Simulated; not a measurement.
# KNi2S2 (I4/mmm): equation of state

An exercise on one series of results from a longer session: the logs are not shown, and one member is left open.

Method: DFT r²SCAN, scalar-relativistic, plane waves, PAW.

## The system as given

It takes space group I4/mmm (No. 139, tetragonal). Conventional cell: a = 3.707 Å, b = 3.707 Å, c = 13.136 Å, α = 90.00°, β = 90.00°, γ = 90.00°. K (site symmetry 4/mmm) is surrounded by 8 S at 3.27 Å and 4 K at 3.71 Å. Ni (site symmetry -4m2) is surrounded by 4 S at 2.28 Å and 4 Ni at 2.62 Å. S (site symmetry 4mm) has 4 Ni at 2.28 Å and 4 K at 3.27 Å as nearest neighbours.

Coordinates:

```
CELL_PARAMETERS angstrom
-1.85330 1.85330 6.56791
1.85330 -1.85330 6.56791
1.85330 1.85330 -6.56791
ATOMIC_POSITIONS crystal
K 0.00000 0.00000 0.00000
Ni 0.75000 0.25000 0.50000
Ni 0.25000 0.75000 0.50000
S 0.35132 0.35132 0.00000
S 0.64868 0.64868 0.00000
```

An earlier run at r²SCAN left this cell at 18.047 Å³/atom and 0.04 GPa (14×14×14 mesh).

Volume factors to run: 0.980, 1.020, 0.960, 1.040.

The first run:

Input file input.yaml:

```yaml
crystal:
  lattice:
    - [-1.8408585892, 1.8408585892, 6.5238278285]
    - [1.8408585892, -1.8408585892, 6.5238278285]
    - [1.8408585892, 1.8408585892, -6.5238278285]
  atoms:
    - { symbol: K, position: [0.0, 0.0, 0.0] }
    - { symbol: Ni, position: [0.75, 0.25, 0.5], spin: 1.21 }
    - { symbol: Ni, position: [0.25, 0.75, 0.5], spin: 1.21 }
    - { symbol: S, position: [0.3513167796, 0.3513167796, 0.0] }
    - { symbol: S, position: [0.6486832204, 0.6486832204, 0.0] }
basis:
  ecutwfc: 500
  ecutrho_ratio: 4
kpoints:
  mp_grid: { grid: [14, 14, 14] }
hamiltonian:
  xc: r2scan
scf:
  occupations: { method: gaussian, width: 0.05 }
output:
  forces: true
  stress: true
  eigenvalues: true
  populations: true
magnetization:
  spin_polarized: true
relax:
  f_tol: 0.01
  max_steps: 40
  cell: { stress_tol: 0.1, fix: [volume] }
```

Command:

```bash
dft run input.yaml --threads 4 --pin off --max-ram 10240MiB --backend cpu --events-out ev --progress --plain --runs-dir out
```

Steps of the session up to this table: At 0.980 of the relaxed volume; Scaling the volume by 1.020; At 0.960 of the relaxed volume; Volume × 1.040.

One table of the session follows, with a row left open; its other results are not shown here.

```
volume (Å³/atom)  energy (meV/atom)  pressure (GPa)  moment of atom 2 (μB)
          17.325               4.79            2.19                   1.04
          17.686                  ?               ?                      ?
          18.047               0.00            0.04                   1.10
          18.408               0.92           -0.85                   1.12
          18.769               3.77           -1.66                   1.14
```

Estimate the missing values for volume (Å³/atom) = 17.686.

Worked estimate for «energy (meV/atom)». A straight line through the neighbours (17.325, 4.79) and (18.047, 0.00) gives 4.79 + (0.00 − 4.79) × (17.686 − 17.325) / (18.047 − 17.325) = 2.40; a parabola fitted to 3 rows on both sides gives 1.29.

As computed: energy (meV/atom): 1.20; pressure (GPa): 1.05; moment of atom 2 (μB): 1.07. In «energy (meV/atom)» the line misses by +1.20 and the parabola by +0.09.

volume (Å³/atom), energy (meV/atom) and a bar:
```
    17.33        4.8 ##############################
    17.69        1.2 ########
    18.05        0.0 
    18.41        0.9 ######
    18.77        3.8 ########################
```

To keep in mind: Warnings in the runs' records: stability check not made.

Timing: 5 of the runs behind this (inputs of 5 atoms) needed 2.8 to 4.8 min of wall time each (median 4.4 min), on 4 threads of Arm Neoverse V2. The hosts were shared with other jobs. The program was a development build.
